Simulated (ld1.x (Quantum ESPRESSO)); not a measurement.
**Europium: generating and testing a PAW potential**

Aim: build the potential from the settings below, then test how well it stands in for the atom: other configurations, scattering, ghost states and the plane-wave cutoff that it needs.

Program: ld1.x (Quantum ESPRESSO) 7.5. Reference atom: PBE, scalar-relativistic, spherical and spin-unpolarised. All values are calculated.

### Step 1. Settings

Typed settings, in words:

```
element                 : europium (Eu, Z = 63)
type                    : PAW
frozen core             : [Kr] 4d10
valence charge          : 17
reference configuration : 4f7 5s2 5p6 5d0 6s2 6p0
partial waves           : 5s (bound): rcut 1.75, rcutus 2.10 bohr; 6s (bound): rcut 1.75, rcutus 2.10 bohr; 5p (bound): rcut 2.15, rcutus 2.55 bohr; 6p (bound, empty): rcut 2.15, rcutus 2.55 bohr; 5d (bound, empty): rcut 3.70, rcutus 4.35 bohr; 5d channel at 1.25 Ry: rcut 3.70, rcutus 4.35 bohr; 4f (bound): rcut 1.20, rcutus 1.40 bohr; 4f channel at 3 Ry: rcut 1.20, rcutus 1.40 bohr
local potential         : all-electron potential smoothed inside 2.05 bohr (lloc = -1)
core correction         : Bessel-smoothed model core, default radius (core density twice the valence density)
augmentation charge     : PSQ, inside the norm-conserving radii
```

An earlier all-electron run gives the scale for the radii.

All-electron outer shells of the reference configuration (PBE, scalar-relativistic, ld1.x):

```json
{"shell": "4p", "level (eV)": "-258.32", "outermost node (bohr)": "0.30", "outermost maximum (bohr)": "0.55"}
{"shell": "4d", "level (eV)": "-134.83", "outermost node (bohr)": "0.27", "outermost maximum (bohr)": "0.57"}
{"shell": "5s", "level (eV)": "-44.66", "outermost node (bohr)": "0.67", "outermost maximum (bohr)": "1.23"}
{"shell": "5p", "level (eV)": "-23.77", "outermost node (bohr)": "0.72", "outermost maximum (bohr)": "1.41"}
{"shell": "6s", "level (eV)": "-3.62", "outermost node (bohr)": "1.67", "outermost maximum (bohr)": "3.60"}
{"shell": "4f", "level (eV)": "-2.72", "outermost node (bohr)": "–", "outermost maximum (bohr)": "0.60"}
{"shell": "5d", "level (eV)": "-1.56", "outermost node (bohr)": "0.82", "outermost maximum (bohr)": "2.16"}
{"shell": "6p", "level (eV)": "-1.20", "outermost node (bohr)": "2.02", "outermost maximum (bohr)": "4.93"}
```

### Step 2. Generation

The input, Eu.in:

```
 &input
   title='Eu', zed=63., rel=1, dft='PBE', iswitch=3,
   config='[Xe] 4f7 5d0 6s2 6p0',
   nld=4, rlderiv=4.70, eminld=-5.0, emaxld=5.0, deld=0.02
 /
 &inputp
   pseudotype=3, lpaw=.true., tm=.true., lloc=-1, rcloc=2.05,
   nlcc=.true., new_core_ps=.true.,
   which_augfun='PSQ', rmatch_augfun_nc=.true.,
   file_pseudopw='Eu.UPF', file_wfcaegen='ae.wfc', file_wfcncgen='nc.wfc', file_beta='beta', file_chi='chi', file_wfcusgen='us.wfc'
 /
8
5S  1  0   2.00   0.00  1.75  2.10  0.0
6S  2  0   2.00   0.00  1.75  2.10  0.0
5P  2  1   6.00   0.00  2.15  2.55  0.0
6P  3  1   0.00   0.00  2.15  2.55  0.0
5D  3  2   0.00   0.00  3.70  4.35  0.0
5D  3  2   0.00   1.25  3.70  4.35  0.0
4F  4  3   7.00   0.00  1.20  1.40  0.0
4F  4  3   0.00   3.00  1.20  1.40  0.0
 &test
   configts(1)='4f7 5s2 5p6 5d0 6s2 6p0'
 /
```

Launch:

```sh
$ ld1.x < Eu.in > Eu.out
```

Output in Eu.out (without the banner and most projector matrices):

```text
     Program LD1 v.7.5
     --------------------------- All-electron run ----------------------------

     Eu
     scalar relativistic calculation

     atomic number is 63.00
     dft =PBE   lsd =0 sic =0 latt =0  beta=0.20 tr2=1.0E-14
     Exchange-correlation= PBE
                           (   1   4   3   4   0   0   0)
     mesh =1261 r(mesh) = 100.16965 a.u. xmin = -7.00 dx = 0.01250
     1 Ry =  13.60569312 eV, c = 137.03599908

     n l     nl                  e(Ry)          e(Ha)          e(eV)
     1 0     1S 1( 2.00)     -3555.2366     -1777.6183    -48371.4578
     2 0     2S 1( 2.00)      -583.8115      -291.9057     -7943.1601
     2 1     2P 1( 6.00)      -520.1192      -260.0596     -7076.5819
     3 0     3S 1( 2.00)      -128.4701       -64.2351     -1747.9252
     3 1     3P 1( 6.00)      -108.6520       -54.3260     -1478.2859
     4 0     4S 1( 2.00)       -25.5039       -12.7520      -346.9986
     4 1     4P 1( 6.00)       -18.9862        -9.4931      -258.3200
     3 2     3D 1(10.00)       -82.1721       -41.0860     -1118.0082
     5 0     5S 1( 2.00)        -3.2828        -1.6414       -44.6643
     5 1     5P 1( 6.00)        -1.7473        -0.8736       -23.7732
     4 2     4D 1(10.00)        -9.9095        -4.9548      -134.8257
     4 3     4F 1( 7.00)        -0.1997        -0.0998        -2.7164
     5 2     5D 1( 0.00)        -0.1144        -0.0572        -1.5568
     6 0     6S 1( 2.00)        -0.2663        -0.1331        -3.6227
     6 1     6P 1( 0.00)        -0.0879        -0.0440        -1.1962

     final scf error:  7.6E-16 reached in  30 iterations

     Etot =  -21688.134433 Ry,  -10844.067217 Ha, -295082.101508 eV

     Ekin =   23237.148930 Ry,   11618.574465 Ha,  316157.517392 eV
     Encl =  -52865.583343 Ry,  -26432.791672 Ha, -719272.903739 eV
     Eh   =    8424.299131 Ry,    4212.149565 Ha,  114618.428746 eV
     Exc  =    -483.999150 Ry,    -241.999575 Ha,   -6585.143907 eV

     normalization and overlap integrals

     s(1S/1S) =  1.000000  <r> =   0.0223  <r2> =    0.0007  r(max) =   0.0142
     s(2S/2S) =  1.000000  <r> =   0.0951  <r2> =    0.0107  r(max) =   0.0806
     s(2P/2P) =  1.000000  <r> =   0.0839  <r2> =    0.0086  r(max) =   0.0652
     s(3S/3S) =  1.000000  <r> =   0.2495  <r2> =    0.0711  r(max) =   0.2275
     s(3P/3P) =  1.000000  <r> =   0.2480  <r2> =    0.0713  r(max) =   0.2247
     s(4S/4S) =  1.000000  <r> =   0.5660  <r2> =    0.3615  r(max) =   0.5256
     s(4P/4P) =  1.000000  <r> =   0.5994  <r2> =    0.4086  r(max) =   0.5526
     s(3D/3D) =  1.000000  <r> =   0.2259  <r2> =    0.0600  r(max) =   0.1839
     s(5S/5S) =  1.000000  <r> =   1.3808  <r2> =    2.1470  r(max) =   1.2298
     s(5P/5P) =  1.000000  <r> =   1.6302  <r2> =    3.0277  r(max) =   1.4111
     s(4D/4D) =  1.000000  <r> =   0.6541  <r2> =    0.4967  r(max) =   0.5737
     s(4F/4F) =  1.000000  <r> =   0.9778  <r2> =    1.3493  r(max) =   0.5956
     s(5D/5D) =  1.000000  <r> =   3.3753  <r2> =   14.4915  r(max) =   2.1584
     s(6S/6S) =  1.000000  <r> =   4.2666  <r2> =   20.7166  r(max) =   3.6034
     s(6P/6P) =  1.000000  <r> =   6.0331  <r2> =   41.9713  r(max) =   4.9252

     ------------------------ End of All-electron run ------------------------

     --------------------- Generating PAW atomic setup --------------------

      Generating local potential from pseudized AE potential:
      Matching radius rcloc =   2.0500

      Local pseudo, rcloc= 2.028 Estimated cut-off energy=     6.10 Ry

      Computing core charge for nlcc:

       r > 0.87 : true rho core
      Core charge pseudized with two Bessel functions
      Integrated core pseudo-charge :  25.63
      Wfc-us  5S rcutus= 2.079  Estimated cut-off energy=    12.53 Ry
      Wfc-us  6S rcutus= 2.079  Estimated cut-off energy=    24.72 Ry
      Wfc-us  5P rcutus= 2.539  Estimated cut-off energy=    13.19 Ry
      Wfc-us  6P rcutus= 2.539  Estimated cut-off energy=    24.23 Ry
      Wfc-us  5D rcutus= 4.401  Estimated cut-off energy=     5.98 Ry
      Wfc-us  5D rcutus= 4.401  Estimated cut-off energy=     6.38 Ry
      Wfc-us  4F rcutus= 1.394  Estimated cut-off energy=    81.50 Ry
      Wfc-us  4F rcutus= 1.394  Estimated cut-off energy=   140.56 Ry

     Required augmentation: PSQ   radius:    4.350000
      Problem with multipole  1  0:  8  3 l3=  3     -0.0000348
      Problem with multipole  5  2:  5  2 l3=  4      0.0000183
      Problem with multipole  6  2:  6  2 l3=  4     -0.0000123

     Q pseudized with Bessel functions
     Expected ecutrho=     413.9371 due to l1=  2   l2=  3

     Estimated PAW energy = -641.978198 Ryd

     The PAW screened D coefficients
     6.61654     2.45175     0.00000     0.00000     0.00000     0.00000
     0.00000     0.00000
     2.45175     0.86916     0.00000     0.00000     0.00000     0.00000
     0.00000     0.00000
     0.00000     0.00000     0.39053     0.54045     0.00000     0.00000
     0.00000     0.00000
     0.00000     0.00000     0.54045     0.20456     0.00000     0.00000
     0.00000     0.00000
     0.00000     0.00000     0.00000     0.00000    -0.09958     0.03755
     0.00000     0.00000
     0.00000     0.00000     0.00000     0.00000     0.03755     0.18193
     0.00000     0.00000
     0.00000     0.00000     0.00000     0.00000     0.00000     0.00000
    -3.18582    -4.03822
     0.00000     0.00000     0.00000     0.00000     0.00000     0.00000
    -4.03822   -15.06270

     The PAW descreened D coefficients (US)
    -1.24118    -0.58881     0.00000     0.00000     0.00000     0.00000
     0.00000     0.00000
    -0.58881    -0.40342     0.00000     0.00000     0.00000     0.00000
     0.00000     0.00000
     0.00000     0.00000    -3.57916    -0.29263     0.00000     0.00000
     0.00000     0.00000
     0.00000     0.00000    -0.29263    -0.46595     0.00000     0.00000
     0.00000     0.00000
     0.00000     0.00000     0.00000     0.00000     1.06193     1.07390
     0.00000     0.00000
     0.00000     0.00000     0.00000     0.00000     1.07390     1.12198
     0.00000     0.00000
     0.00000     0.00000     0.00000     0.00000     0.00000     0.00000
    -0.95783    -4.31183
     0.00000     0.00000     0.00000     0.00000     0.00000     0.00000
    -4.31183   -19.20371

     ------------------- End of pseudopotential generation -------------------

     [... the all-electron block is printed once more ...]


     Computing logarithmic derivative in   4.71446
     Computing logarithmic derivative in   4.71446
     Computing the partial wave expansion
     R is outside the sphere for l=    0 j= 0.00
     R is outside the sphere for l=    0 j= 0.00
     R is outside the sphere for l=    1 j= 0.00
     R is outside the sphere for l=    1 j= 0.00
     R is outside the sphere for l=    2 j= 0.00
     R is outside the sphere for l=    2 j= 0.00
     R is outside the sphere for l=    3 j= 0.00
     R is outside the sphere for l=    3 j= 0.00

     ---------------------- Testing the pseudopotential ----------------------

     Eu
     scalar relativistic calculation

     atomic number is 63.00   valence charge is 17.00
     dft = SLA  PW   PBX  PBC   lsd =0 sic =0 latt =0  beta=0.20 tr2=1.0E-14
     mesh =1261 r(mesh) = 100.16965 xmin = -7.00 dx = 0.01250

     n l     nl             e AE (Ry)        e PS (Ry)    De AE-PS (Ry)
     4 3     4F   1( 7.00)       -0.19965       -0.19975        0.00010
     1 0     5S   1( 2.00)       -3.28277       -3.28285        0.00008
     2 1     5P   1( 6.00)       -1.74730       -1.74743        0.00014
     3 2     5D   1( 0.00)       -0.11443       -0.11446        0.00004
     2 0     6S   1( 2.00)       -0.26626       -0.26629        0.00003
     3 1     6P   1( 0.00)       -0.08792       -0.08794        0.00003

     eps = 7.9E-15  iter = 14

     Etot =  -21688.134433 Ry,  -10844.067217 Ha, -295082.101508 eV
     Etotps =  -641.978206 Ry,    -320.989103 Ha,   -8734.558465 eV

     Ekin =     369.537828 Ry,     184.768914 Ha,    5027.818282 eV
     Encl =    -704.750924 Ry,    -352.375462 Ha,   -9588.624795 eV
     Ehrt =     177.233818 Ry,      88.616909 Ha,    2411.388943 eV
     Ecxc =    -483.998929 Ry,    -241.999464 Ha,   -6585.140896 eV
     (Ecc =     -90.912206 Ry,     -45.456103 Ha,   -1236.923579 eV)

     ---------------------- End of pseudopotential test ----------------------
```

Wall time 2.4 s (1 thread, shared host). (Generation and the later configuration tests together.)

All-electron and pseudo partial waves u(r) = r·R(r), from the program's wave files:

| r (bohr) | 5d AE | 5d PS |
| --- | --- | --- |
| 0.217 | 0.0779 | 0.0007 |
| 0.435 | -0.2086 | 0.0054 |
| 0.652 | -0.1510 | 0.0176 |
| 0.870 | 0.0519 | 0.0396 |
| 1.088 | 0.2431 | 0.0726 |
| 1.305 | 0.3829 | 0.1156 |
| 1.522 | 0.4731 | 0.1668 |
| 1.740 | 0.5247 | 0.2232 |
| 1.957 | 0.5487 | 0.2803 |
| 2.175 | 0.5543 | 0.3345 |
| 2.392 | 0.5482 | 0.3813 |
| 2.610 | 0.5350 | 0.4183 |
| 2.827 | 0.5177 | 0.4432 |
| 3.045 | 0.4983 | 0.4560 |
| 3.262 | 0.4779 | 0.4573 |
| 3.480 | 0.4572 | 0.4492 |
| 3.697 | 0.4364 | 0.4343 |
| 3.915 | 0.4154 | 0.4153 |
| 4.132 | 0.3946 | 0.3947 |
| 4.350 | 0.3739 | 0.3739 |
| 4.567 | 0.3534 | 0.3534 |
| 4.785 | 0.3332 | 0.3332 |
| 5.002 | 0.3137 | 0.3137 |
| 5.220 | 0.2946 | 0.2946 |
| 5.437 | 0.2763 | 0.2763 |
| 5.655 | 0.2587 | 0.2587 |

[end of part 1 of 2]
